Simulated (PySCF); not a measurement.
# C₃H₆B₂O₂: core binding energies at several levels of theory, part 3 of 4

PySCF 2.14.0. Atoms count from 0. Earlier steps stand in the parts before.

## 7. Core-electron binding energies: HF, X2C

What the job is given:

```
{"job": {"kind": "xps", "xc": "HF"}, "charge": 0, "multiplicity": 1}
B      2.243401     0.746782    -0.835596
O      0.905121     0.747060    -0.763463
C      0.176517    -0.048965     0.150007
B     -0.787999     0.746099     1.146693
O     -2.028786     0.186442     1.077797
C     -2.004905    -0.808884     0.111828
C     -0.823574    -0.973867    -0.486437
H      2.891597     0.024807    -0.103269
H      2.745339     1.483584    -1.650743
H      0.883242    -0.649276     0.766273
H     -0.563790     1.658074     1.896649
H     -2.948499    -1.335423    -0.034080
H     -0.607541    -1.701502    -1.268978
```

With the program's defaults for keys left out, this is: delta-SCF UKS HF, pcX-2 on the ionised atom, pcseg-1 elsewhere, spin-free X2C.

What it wrote:

```text
ground state, core basis on atom 0 (B), 159 functions
  cycle   1  E = -316.17879820  |g| = 6.86e-01
  cycle   2  E = -316.28271901  |g| = 3.71e-01
  cycle   3  E = -316.30917791  |g| = 8.70e-02
  cycle   4  E = -316.31138445  |g| = 1.74e-02
  cycle   5  E = -316.31148768  |g| = 5.18e-03
  cycle   6  E = -316.31149749  |g| = 1.31e-03
  cycle   7  E = -316.31149904  |g| = 7.46e-04
  cycle   8  E = -316.31149933  |g| = 2.58e-04
  E(ground) = -316.31149933 Eh
hole in B 1s of atom 0
  cycle   1  E = -308.68657351  |g| = 1.14e+00
  cycle   2  E = -308.95475502  |g| = 5.02e-01
  cycle   3  E = -309.05966429  |g| = 1.68e-01
  cycle   4  E = -309.07200838  |g| = 4.86e-02
  cycle   5  E = -309.07369067  |g| = 1.91e-02
  cycle   6  E = -309.07446592  |g| = 1.36e-02
  cycle   7  E = -309.07502232  |g| = 1.08e-02
  cycle   8  E = -309.07555118  |g| = 9.54e-03
  cycle   9  E = -309.07617346  |g| = 8.76e-03
  cycle  10  E = -309.07691066  |g| = 7.85e-03
  cycle  11  E = -309.07767541  |g| = 5.66e-03
  cycle  12  E = -309.07791914  |g| = 2.55e-03
  cycle  13  E = -309.07800163  |g| = 1.89e-03
  cycle  14  E = -309.07800265  |g| = 5.36e-04
  cycle  15  E = -309.07800417  |g| = 7.72e-04
  cycle  16  E = -309.07800588  |g| = 1.26e-04
  E(ion) = -309.07800588 Eh   <S^2> = 1.0309   hole on atom = 1.000   binding energy = 196.833 eV
ground state, core basis on atom 1 (O), 159 functions
  cycle   1  E = -316.34839904  |g| = 3.62e-02
  cycle   2  E = -316.34851893  |g| = 8.07e-03
  cycle   3  E = -316.34852851  |g| = 4.92e-03
  cycle   4  E = -316.34853258  |g| = 4.66e-04
  E(ground) = -316.34853258 Eh
hole in O 1s of atom 1
  cycle   1  E = -295.75346176  |g| = 2.21e+00
  cycle   2  E = -296.27348168  |g| = 1.18e+00
  cycle   3  E = -296.57255645  |g| = 1.08e-01
  cycle   4  E = -296.57622021  |g| = 2.30e-02
  cycle   5  E = -296.57661453  |g| = 1.25e-02
  cycle   6  E = -296.57676222  |g| = 5.61e-03
  cycle   7  E = -296.57679329  |g| = 2.03e-03
  cycle   8  E = -296.57679861  |g| = 9.00e-04
  cycle   9  E = -296.57680051  |g| = 6.14e-04
  cycle  10  E = -296.57680190  |g| = 5.61e-04
  cycle  11  E = -296.57680346  |g| = 5.32e-04
  cycle  12  E = -296.57680634  |g| = 4.85e-04
  E(ion) = -296.57680634 Eh   <S^2> = 0.7695   hole on atom = 1.000   binding energy = 538.016 eV
ground state, core basis on atom 2 (C), 159 functions
  cycle   1  E = -316.31947483  |g| = 4.67e-02
  cycle   2  E = -316.31969371  |g| = 2.70e-02
  cycle   3  E = -316.31981961  |g| = 3.81e-03
  cycle   4  E = -316.31982292  |g| = 5.77e-04
  cycle   5  E = -316.31982307  |g| = 2.75e-04
  E(ground) = -316.31982307 Eh
hole in C 1s of atom 2
  cycle   1  E = -305.02992757  |g| = 1.50e+00
  cycle   2  E = -305.34413874  |g| = 8.46e-01
  cycle   3  E = -305.57846157  |g| = 1.39e-01
  cycle   4  E = -305.58640659  |g| = 3.79e-02
  cycle   5  E = -305.58726295  |g| = 1.86e-02
  cycle   6  E = -305.58776019  |g| = 1.15e-02
  cycle   7  E = -305.58809787  |g| = 5.86e-03
  cycle   8  E = -305.58819753  |g| = 3.13e-03
  cycle   9  E = -305.58822727  |g| = 2.24e-03
  cycle  10  E = -305.58824751  |g| = 1.97e-03
  cycle  11  E = -305.58827016  |g| = 1.82e-03
  cycle  12  E = -305.58829329  |g| = 1.72e-03
  cycle  13  E = -305.58833413  |g| = 1.56e-03
  cycle  14  E = -305.58840169  |g| = 1.18e-03
  cycle  15  E = -305.58845830  |g| = 7.69e-04
  cycle  16  E = -305.58845687  |g| = 3.82e-04
  E(ion) = -305.58845687 Eh   <S^2> = 0.8268   hole on atom = 1.000   binding energy = 292.015 eV
ground state, core basis on atom 3 (B), 159 functions
  cycle   1  E = -316.31193833  |g| = 2.87e-02
  cycle   2  E = -316.31206442  |g| = 7.02e-03
  cycle   3  E = -316.31207430  |g| = 3.11e-03
  cycle   4  E = -316.31207665  |g| = 5.69e-04
  cycle   5  E = -316.31207676  |g| = 2.02e-04
  E(ground) = -316.31207676 Eh
hole in B 1s of atom 3
  cycle   1  E = -308.67237083  |g| = 1.15e+00
  cycle   2  E = -308.93114530  |g| = 5.53e-01
  cycle   3  E = -309.05208450  |g| = 1.66e-01
  cycle   4  E = -309.06355854  |g| = 4.64e-02
  cycle   5  E = -309.06490951  |g| = 1.91e-02
  cycle   6  E = -309.06564815  |g| = 1.39e-02
  cycle   7  E = -309.06626556  |g| = 1.15e-02
  cycle   8  E = -309.06689379  |g| = 1.08e-02
  cycle   9  E = -309.06750125  |g| = 1.07e-02
  cycle  10  E = -309.06788647  |g| = 1.08e-02
[... 30 cycles left out ...]
  cycle  41  E = -309.06914295  |g| = 2.06e-02
  cycle  42  E = -309.06612798  |g| = 2.23e-02
  cycle  43  E = -309.06577734  |g| = 2.08e-02
  cycle  44  E = -309.06506622  |g| = 1.91e-02
  cycle  45  E = -309.06375423  |g| = 1.22e-02
  cycle  46  E = -309.06444686  |g| = 1.55e-02
  cycle  47  E = -309.06423583  |g| = 1.63e-02
  cycle  48  E = -309.06509429  |g| = 1.86e-02
  cycle  49  E = -309.06289377  |g| = 2.39e-02
  cycle  50  E = -309.06532863  |g| = 1.60e-02
hole again with damping 0.5
  cycle   1  E = -308.67237083  |g| = 1.15e+00
  cycle   2  E = -308.93114530  |g| = 5.53e-01
  cycle   3  E = -309.06039183  |g| = 8.24e-02
  cycle   4  E = -309.06311922  |g| = 4.31e-02
  cycle   5  E = -309.06405621  |g| = 2.90e-02
  cycle   6  E = -309.06504996  |g| = 1.72e-02
  cycle   7  E = -309.06569448  |g| = 1.32e-02
  cycle   8  E = -309.06639192  |g| = 1.09e-02
  cycle   9  E = -309.06704939  |g| = 1.07e-02
  cycle  10  E = -309.06739325  |g| = 1.05e-02
[... 60 cycles left out ...]
  cycle  71  E = -309.06485857  |g| = 1.28e-02
  cycle  72  E = -309.06569828  |g| = 1.13e-02
  cycle  73  E = -309.06500072  |g| = 8.13e-03
  cycle  74  E = -309.06549521  |g| = 8.20e-03
  cycle  75  E = -309.06478613  |g| = 9.76e-03
  cycle  76  E = -309.06472166  |g| = 1.23e-02
  cycle  77  E = -309.06491013  |g| = 1.12e-02
  cycle  78  E = -309.06482245  |g| = 1.15e-02
  cycle  79  E = -309.06474343  |g| = 1.27e-02
  cycle  80  E = -309.06385157  |g| = 1.05e-02
hole again, all orbitals by overlap
  cycle   1  E = -308.67237083  |g| = 1.15e+00
  cycle   2  E = -308.93114530  |g| = 5.53e-01
  cycle   3  E = -309.06039183  |g| = 8.24e-02
  cycle   4  E = -309.06311922  |g| = 4.31e-02
  cycle   5  E = -309.06405621  |g| = 2.90e-02
  cycle   6  E = -309.06504996  |g| = 1.72e-02
  cycle   7  E = -309.06569448  |g| = 1.32e-02
  cycle   8  E = -309.06639192  |g| = 1.09e-02
  cycle   9  E = -309.06704939  |g| = 1.07e-02
  cycle  10  E = -309.06739325  |g| = 1.05e-02
[... 60 cycles left out ...]
  cycle  71  E = -309.06485857  |g| = 1.28e-02
  cycle  72  E = -309.06569828  |g| = 1.13e-02
  cycle  73  E = -309.06500072  |g| = 8.13e-03
  cycle  74  E = -309.06549521  |g| = 8.20e-03
  cycle  75  E = -309.06478613  |g| = 9.76e-03
  cycle  76  E = -309.06472166  |g| = 1.23e-02
  cycle  77  E = -309.06491013  |g| = 1.12e-02
  cycle  78  E = -309.06482245  |g| = 1.15e-02
  cycle  79  E = -309.06474343  |g| = 1.27e-02
  cycle  80  E = -309.06385157  |g| = 1.05e-02
  E(ion) = -309.06385157 Eh   <S^2> = 0.8675   hole on atom = 1.000   binding energy = 197.234 eV
ground state, core basis on atom 4 (O), 159 functions
  cycle   1  E = -316.34864063  |g| = 3.65e-02
  cycle   2  E = -316.34875660  |g| = 8.18e-03
  cycle   3  E = -316.34876609  |g| = 4.98e-03
  cycle   4  E = -316.34877048  |g| = 4.74e-04
  E(ground) = -316.34877048 Eh
hole in O 1s of atom 4
  cycle   1  E = -295.73654169  |g| = 2.21e+00
  cycle   2  E = -296.25184837  |g| = 1.18e+00
  cycle   3  E = -296.55278875  |g| = 1.14e-01
  cycle   4  E = -296.55707661  |g| = 3.08e-02
  cycle   5  E = -296.55760689  |g| = 1.43e-02
  cycle   6  E = -296.55783922  |g| = 5.70e-03
  cycle   7  E = -296.55787667  |g| = 1.96e-03
  cycle   8  E = -296.55788248  |g| = 1.01e-03
  cycle   9  E = -296.55788532  |g| = 8.19e-04
  cycle  10  E = -296.55788733  |g| = 7.84e-04
  cycle  11  E = -296.55788972  |g| = 7.71e-04
  cycle  12  E = -296.55789387  |g| = 7.61e-04
  cycle  13  E = -296.55791540  |g| = 7.08e-04
  cycle  14  E = -296.55797173  |g| = 5.72e-04
  cycle  15  E = -296.55797897  |g| = 3.73e-04
  E(ion) = -296.55797897 Eh   <S^2> = 0.7903   hole on atom = 1.000   binding energy = 538.535 eV
ground state, core basis on atom 5 (C), 159 functions
  cycle   1  E = -316.32071853  |g| = 4.85e-02
  cycle   2  E = -316.32096693  |g| = 2.80e-02
  cycle   3  E = -316.32110384  |g| = 4.06e-03
  cycle   4  E = -316.32110827  |g| = 9.52e-04
  cycle   5  E = -316.32110861  |g| = 3.91e-04
  E(ground) = -316.32110861 Eh
hole in C 1s of atom 5
  cycle   1  E = -305.00829931  |g| = 1.49e+00
  cycle   2  E = -305.29233551  |g| = 9.29e-01
  cycle   3  E = -305.57133309  |g| = 1.41e-01
  cycle   4  E = -305.58169907  |g| = 4.28e-02
  cycle   5  E = -305.58345623  |g| = 2.56e-02
  cycle   6  E = -305.58522601  |g| = 1.87e-02
  cycle   7  E = -305.58680279  |g| = 1.52e-02
  cycle   8  E = -305.58814654  |g| = 1.23e-02
  cycle   9  E = -305.58945112  |g| = 6.79e-03
  cycle  10  E = -305.58980553  |g| = 2.23e-03
  cycle  11  E = -305.58981678  |g| = 1.09e-03
  cycle  12  E = -305.58982169  |g| = 4.56e-04
  E(ion) = -305.58982169 Eh   <S^2> = 1.0383   hole on atom = 1.000   binding energy = 292.013 eV
ground state, core basis on atom 6 (C), 159 functions
  cycle   1  E = -316.31950104  |g| = 2.91e-02
  cycle   2  E = -316.31960220  |g| = 7.66e-03
  cycle   3  E = -316.31961348  |g| = 4.36e-03
  cycle   4  E = -316.31961770  |g| = 5.01e-04
  cycle   5  E = -316.31961781  |g| = 2.44e-04
  E(ground) = -316.31961781 Eh
hole in C 1s of atom 6
  cycle   1  E = -305.07609828  |g| = 1.50e+00
  cycle   2  E = -305.38306849  |g| = 8.86e-01
  cycle   3  E = -305.64071057  |g| = 1.37e-01
  cycle   4  E = -305.64940093  |g| = 4.50e-02
  cycle   5  E = -305.65073863  |g| = 2.23e-02
  cycle   6  E = -305.65178695  |g| = 1.46e-02
  cycle   7  E = -305.65243554  |g| = 1.02e-02
  cycle   8  E = -305.65294655  |g| = 7.36e-03
  cycle   9  E = -305.65331151  |g| = 3.33e-03
  cycle  10  E = -305.65339143  |g| = 1.30e-03
  cycle  11  E = -305.65339735  |g| = 5.25e-04
  cycle  12  E = -305.65339791  |g| = 2.37e-04
  E(ion) = -305.65339791 Eh   <S^2> = 0.8756   hole on atom = 1.000   binding energy = 290.243 eV
```

Run time: 98 s. Hardware: 1 thread of Arm Neoverse V2, shared host; peak memory 0.6 GiB.

Why it failed: The run did not converge. Numbers from the part that failed are no properties of the molecule.

## 8. X-ray photoelectron lines: SCAN, X2C

Settings changed since step 7:

```diff
@@ -1,2 +1,2 @@
-{"job": {"kind": "xps", "xc": "HF"}, "charge": 0, "multiplicity": 1}
+{"job": {"kind": "xps", "basis": "pcX-1"}, "charge": 0, "multiplicity": 1}
 B      2.243401     0.746782    -0.835596
```

Level: delta-SCF UKS SCAN, pcX-1 on the ionised atom, pcseg-1 elsewhere, spin-free X2C.

What it wrote:

```text
ground state, core basis on atom 0 (B), 138 functions
  cycle   1  E = -317.95393051  |g| = 6.87e-01
  cycle   2  E = -317.69176796  |g| = 1.33e+00
  cycle   3  E = -318.04350275  |g| = 1.60e-01
  cycle   4  E = -318.04872043  |g| = 6.09e-02
  cycle   5  E = -318.04941238  |g| = 2.55e-02
  cycle   6  E = -318.04955270  |g| = 6.71e-03
  cycle   7  E = -318.04956250  |g| = 3.94e-03
  cycle   8  E = -318.04956567  |g| = 1.59e-03
  cycle   9  E = -318.04956390  |g| = 4.31e-04
  E(ground) = -318.06509188 Eh
hole in B 1s of atom 0
  cycle   1  E = -310.42989640  |g| = 1.15e+00
  cycle   2  E = -308.65108929  |g| = 1.83e+00
  cycle   3  E = -310.57663476  |g| = 6.57e-01
  cycle   4  E = -310.78435854  |g| = 2.93e-01
  cycle   5  E = -310.79480148  |g| = 2.85e-01
  cycle   6  E = -310.82880049  |g| = 7.31e-02
  cycle   7  E = -310.83242721  |g| = 2.22e-02
  cycle   8  E = -310.83259326  |g| = 2.76e-02
  cycle   9  E = -310.83321280  |g| = 1.02e-02
  cycle  10  E = -310.83332091  |g| = 4.68e-03
  cycle  11  E = -310.83334395  |g| = 3.76e-03
  cycle  12  E = -310.83335289  |g| = 1.76e-03
  cycle  13  E = -310.83335492  |g| = 8.60e-04
  cycle  14  E = -310.83335491  |g| = 2.06e-04
  E(ion) = -310.84793475 Eh   <S^2> = 0.9747   hole on atom = 1.000   binding energy = 196.389 eV
ground state, core basis on atom 1 (O), 138 functions
  cycle   1  E = -318.05271099  |g| = 2.43e-02
  cycle   2  E = -318.05264239  |g| = 2.36e-02
  cycle   3  E = -318.05270346  |g| = 1.46e-02
  cycle   4  E = -318.05273909  |g| = 2.52e-03
  cycle   5  E = -318.05274054  |g| = 9.82e-04
  cycle   6  E = -318.05274037  |g| = 1.57e-04
  E(ground) = -318.06419393 Eh
hole in O 1s of atom 1
  cycle   1  E = -297.41920904  |g| = 2.22e+00
  cycle   2  E = -296.32567133  |g| = 2.46e+00
  cycle   3  E = -297.99164852  |g| = 7.15e-01
  cycle   4  E = -298.11968359  |g| = 4.79e-01
  cycle   5  E = -298.21625222  |g| = 2.13e-01
  cycle   6  E = -298.23733602  |g| = 6.06e-02
  cycle   7  E = -298.23887629  |g| = 1.24e-02
  cycle   8  E = -298.23892064  |g| = 7.81e-03
  cycle   9  E = -298.23894549  |g| = 2.48e-03
  cycle  10  E = -298.23894813  |g| = 8.20e-04
  cycle  11  E = -298.23895026  |g| = 4.64e-04
  E(ion) = -298.25186938 Eh   <S^2> = 0.7628   hole on atom = 1.000   binding energy = 539.121 eV
ground state, core basis on atom 2 (C), 138 functions
  cycle   1  E = -318.04955304  |g| = 3.96e-02
  cycle   2  E = -318.04891520  |g| = 6.59e-02
  cycle   3  E = -318.04981629  |g| = 1.13e-02
  cycle   4  E = -318.04983470  |g| = 5.82e-03
  cycle   5  E = -318.04984163  |g| = 2.17e-03
  cycle   6  E = -318.04984237  |g| = 4.30e-04
  E(ground) = -318.06398800 Eh
hole in C 1s of atom 2
  cycle   1  E = -306.74850959  |g| = 1.51e+00
  cycle   2  E = -304.96099271  |g| = 2.40e+00
  cycle   3  E = -307.13962512  |g| = 6.11e-01
  cycle   4  E = -307.20355393  |g| = 5.04e-01
  cycle   5  E = -307.30568598  |g| = 1.21e-01
  cycle   6  E = -307.31064351  |g| = 6.76e-02
  cycle   7  E = -307.31256250  |g| = 1.55e-02
  cycle   8  E = -307.31268057  |g| = 4.33e-03
  cycle   9  E = -307.31270367  |g| = 2.01e-03
  cycle  10  E = -307.31271112  |g| = 1.27e-03
  cycle  11  E = -307.31271560  |g| = 9.28e-04
  cycle  12  E = -307.31271682  |g| = 6.56e-04
  cycle  13  E = -307.31271827  |g| = 3.53e-04
  E(ion) = -307.32628269 Eh   <S^2> = 0.7742   hole on atom = 1.000   binding energy = 292.188 eV
ground state, core basis on atom 3 (B), 138 functions
  cycle   1  E = -318.04818508  |g| = 3.18e-02
  cycle   2  E = -318.04801862  |g| = 3.67e-02
  cycle   3  E = -318.04832366  |g| = 1.13e-02
  cycle   4  E = -318.04834206  |g| = 7.43e-03
  cycle   5  E = -318.04835331  |g| = 6.85e-04
  cycle   6  E = -318.04835510  |g| = 4.62e-04
  E(ground) = -318.06357186 Eh
hole in B 1s of atom 3
  cycle   1  E = -310.40796771  |g| = 1.16e+00
  cycle   2  E = -308.32086981  |g| = 1.95e+00
  cycle   3  E = -310.61662071  |g| = 5.43e-01
  cycle   4  E = -310.74042984  |g| = 4.06e-01
  cycle   5  E = -310.79819085  |g| = 2.05e-01
  cycle   6  E = -310.81704655  |g| = 4.44e-02
  cycle   7  E = -310.81867353  |g| = 2.95e-02
  cycle   8  E = -310.81948266  |g| = 1.71e-02
  cycle   9  E = -310.82000994  |g| = 1.72e-02
  cycle  10  E = -310.82037989  |g| = 6.81e-03
  cycle  11  E = -310.82048593  |g| = 4.49e-03
  cycle  12  E = -310.82050743  |g| = 3.44e-03
  cycle  13  E = -310.82051588  |g| = 1.27e-03
  cycle  14  E = -310.82051793  |g| = 5.01e-04
  cycle  15  E = -310.82051887  |g| = 3.40e-04
  E(ion) = -310.83588079 Eh   <S^2> = 1.0744   hole on atom = 1.000   binding energy = 196.675 eV
ground state, core basis on atom 4 (O), 138 functions
  cycle   1  E = -318.05279985  |g| = 2.70e-02
  cycle   2  E = -318.05265576  |g| = 3.34e-02
  cycle   3  E = -318.05282658  |g| = 1.32e-02
  cycle   4  E = -318.05285363  |g| = 5.93e-03
  cycle   5  E = -318.05286240  |g| = 1.08e-03
  cycle   6  E = -318.05286213  |g| = 1.98e-04
  E(ground) = -318.06441884 Eh
hole in O 1s of atom 4
  cycle   1  E = -297.40459141  |g| = 2.22e+00
  cycle   2  E = -294.79164851  |g| = 2.75e+00
  cycle   3  E = -296.41307679  |g| = 1.48e+00
  cycle   4  E = -298.10612020  |g| = 4.94e-01
  cycle   5  E = -298.15549013  |g| = 3.55e-01
  cycle   6  E = -298.21197314  |g| = 1.41e-01
  cycle   7  E = -298.22153347  |g| = 1.76e-02
  cycle   8  E = -298.22166970  |g| = 6.36e-03
  cycle   9  E = -298.22169534  |g| = 2.41e-03
  cycle  10  E = -298.22169938  |g| = 1.62e-03
  cycle  11  E = -298.22170424  |g| = 1.16e-03
  cycle  12  E = -298.22170901  |g| = 1.08e-03
  cycle  13  E = -298.22171683  |g| = 8.83e-04
  cycle  14  E = -298.22173081  |g| = 5.23e-04
  cycle  15  E = -298.22173107  |g| = 2.77e-04
  E(ion) = -298.23524040 Eh   <S^2> = 0.7650   hole on atom = 1.000   binding energy = 539.579 eV
ground state, core basis on atom 5 (C), 138 functions
  cycle   1  E = -318.04959896  |g| = 4.11e-02
  cycle   2  E = -318.04824769  |g| = 8.40e-02
  cycle   3  E = -318.04989573  |g| = 1.13e-02
  cycle   4  E = -318.04992427  |g| = 5.03e-03
  cycle   5  E = -318.04992853  |g| = 1.43e-03
  cycle   6  E = -318.04993008  |g| = 3.94e-04
  E(ground) = -318.06485364 Eh
hole in C 1s of atom 5
  cycle   1  E = -306.73270605  |g| = 1.51e+00
  cycle   2  E = -303.37196628  |g| = 2.70e+00
  cycle   3  E = -307.01597299  |g| = 7.28e-01
  cycle   4  E = -307.20920962  |g| = 4.95e-01
  cycle   5  E = -307.29437993  |g| = 1.63e-01
  cycle   6  E = -307.30355331  |g| = 6.53e-02
  cycle   7  E = -307.30547038  |g| = 2.30e-02
  cycle   8  E = -307.30577887  |g| = 8.85e-03
  cycle   9  E = -307.30584681  |g| = 6.36e-03
  cycle  10  E = -307.30590330  |g| = 3.66e-03
  cycle  11  E = -307.30594070  |g| = 2.30e-03
  cycle  12  E = -307.30595224  |g| = 1.43e-03
  cycle  13  E = -307.30595456  |g| = 5.75e-04
  cycle  14  E = -307.30595507  |g| = 1.93e-04
  E(ion) = -307.32079388 Eh   <S^2> = 0.8198   hole on atom = 1.000   binding energy = 292.361 eV
ground state, core basis on atom 6 (C), 138 functions
  cycle   1  E = -318.05015300  |g| = 5.65e-02
  cycle   2  E = -318.04697926  |g| = 1.22e-01
  cycle   3  E = -318.05086669  |g| = 1.33e-02
  cycle   4  E = -318.05089977  |g| = 7.30e-03
  cycle   5  E = -318.05090841  |g| = 1.45e-03
  cycle   6  E = -318.05090884  |g| = 4.73e-04
  E(ground) = -318.06566650 Eh
hole in C 1s of atom 6
  cycle   1  E = -306.79290176  |g| = 1.51e+00
  cycle   2  E = -304.51263355  |g| = 2.22e+00
  cycle   3  E = -307.04139827  |g| = 7.06e-01
  cycle   4  E = -307.29824631  |g| = 3.85e-01
  cycle   5  E = -307.35273772  |g| = 1.79e-01
  cycle   6  E = -307.36637933  |g| = 6.71e-02
  cycle   7  E = -307.36813993  |g| = 1.99e-02
  cycle   8  E = -307.36833754  |g| = 7.83e-03
  cycle   9  E = -307.36839793  |g| = 4.41e-03
  cycle  10  E = -307.36843026  |g| = 2.36e-03
  cycle  11  E = -307.36843971  |g| = 1.34e-03
  cycle  12  E = -307.36844168  |g| = 9.77e-04
  cycle  13  E = -307.36844280  |g| = 2.09e-04
  E(ion) = -307.38350309 Eh   <S^2> = 0.7926   hole on atom = 1.000   binding energy = 290.676 eV
```

Wall time 50 s (1 thread of Arm Neoverse V2, shared host); peak memory 0.45 GiB.

Binding energies by hole, beside the orbital energy of the ground state; the difference holds orbital relaxation and, for a density functional, its self-interaction error:

| hole | stands for | environment | ΔSCF (eV) | −ε (eV) | ⟨S²⟩ |
| --- | --- | --- | --- | --- | --- |
| B1s on B0 | B0 | boron bonded to O, 2 H | 196.39 (doubtful) | 180.4 | 0.975 |
| O1s on O1 | O1 | oxygen bonded to C, B | 539.12 | 517.4 | 0.763 |
| C1s on C2 | C2 | allylic sp3 CH bonded to B and O | 292.19 | 275.2 | 0.774 |
| B1s on B3 | B3 | boron bonded to C, O, H, in a 5-membered ring | 196.68 (doubtful) | 181.0 | 1.074 |
| O1s on O4 | O4 | oxygen bonded to C, B, in a 5-membered ring | 539.58 | 517.8 | 0.765 |
| C1s on C5 | C5 | alkene carbon bearing oxygen | 292.36 | 275.6 | 0.820 |
| C1s on C6 | C6 | β carbon of an enol-ether or enamine type C=C | 290.68 | 274.0 | 0.793 |

Doubtful: the ion did not converge, its hole moved, or its ⟨S²⟩ is well above 0.75.

(Continued in part 4 of 4.)
